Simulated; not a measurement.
# FH3OSSi: the cost of one run

All numbers are computed with the Python package of the program. Level of theory: CAM-B3LYP/def2-SVP.

## 1. The system

Bond lengths: O1–Si2 1.586 Å, Si2–F3 1.580 Å, Si2–S4 2.126 Å, O1–H5 1.002 Å, Si2–H6 1.476 Å, S4–H7 1.304 Å. Angles: O1–Si2–F3 106.9°, O1–Si2–S4 108.2°, O1–Si2–H6 111.8°, F3–Si2–S4 106.6°, F3–Si2–H6 111.1°, S4–Si2–H6 112.1°, Si2–O1–H5 117.7°, Si2–S4–H7 97.5°.

No structure file is read: the coordinates are typed or built in the script.

## 2. The code

Input file scan.py:

```python
# -*- coding: utf-8 -*-
'''Potential curve of FH3OSSi along one bond.'''

import dft as az
import numpy as np

BASIS = 'def2-SVP'
XC = 'cam_b3lyp'

GEOMETRY = '''
O    -1.27550    0.97940   -0.26910
Si   -0.03090    0.22740    0.36400
F     1.24550    1.10400    0.04750
S     0.22620   -1.61320   -0.66830
H    -1.24630    1.18500   -1.24960
H    -0.19210    0.03070    1.81750
H     1.33430   -1.98130   -0.08760
'''

geometry = az.Crystal.molecule()
for line in GEOMETRY.strip().splitlines():
    symbol, *xyz = line.split()
    geometry = geometry.atom(symbol, [float(v) for v in xyz])

symbols = [site.symbol for site in geometry.cartesian_sites]
start = np.array([site.position_ang for site in geometry.cartesian_sites])
axis = (start[0] - start[1]) / np.linalg.norm(start[0] - start[1])
moving = [0, 4]
lengths, energies = [1.396, 1.459, 1.523, 1.586, 1.649, 1.713, 1.776, 1.871], []
for length in lengths:
    xyz = start.copy()
    xyz[moving] += (length - np.linalg.norm(start[0] - start[1])) * axis
    point = az.Crystal.molecule()
    for symbol, place in zip(symbols, xyz):
        point = point.atom(symbol, place.tolist())
    job = point.calculation().basis(gaussian=BASIS).functional(XC)
    summary = job.run(threads=1).report
    energies.append(summary['free_energy_ev'])
    print(f'r = {length:6.3f} A  E = {energies[-1]:.5f} eV  <S^2> = {abs(summary["mean_field"]["state"]["spin_squared"]):.3f}')

# quartic fit about the minimum
fit = np.polynomial.Polynomial.fit(lengths, np.array(energies) - min(energies), 4).convert()
roots = [r.real for r in fit.deriv().roots() if abs(r.imag) < 1e-9 and fit.deriv(2)(r.real) > 0]
r_e = min(roots, key=lambda r: abs(r - lengths[int(np.argmin(energies))]))
print(f'minimum of the fit at {r_e:.4f} A, force constant {fit.deriv(2)(r_e):.2f} eV/A^2')
```

## 3. What the engine is handed

The package turns the script's settings into the engine's input (first run):

```yaml
crystal:
  periodic: [false, false, false]
  atoms:
    - { symbol: O, position_ang: [-1.1264094021680768, 0.8893179418531205, -0.19326096939788637] }
    - { symbol: Si, position_ang: [-0.0309, 0.2274, 0.364] }
    - { symbol: F, position_ang: [1.2455, 1.104, 0.0475] }
    - { symbol: S, position_ang: [0.2262, -1.6132, -0.6683] }
    - { symbol: H, position_ang: [-1.0972094021680767, 1.0949179418531205, -1.1737609693978863] }
    - { symbol: H, position_ang: [-0.1921, 0.0307, 1.8175] }
    - { symbol: H, position_ang: [1.3343, -1.9813, -0.0876] }
basis:
  gaussian:
    orbitals: def2-SVP
hamiltonian:
  xc: cam_b3lyp
```

## 4. The run

Started as:

```sh
python scan.py
```

**Question.** How long does this script take on 1 thread of Arm Neoverse V2, shared host, and how much memory does it need?

About 19 s, with a peak of 0.23 GiB.
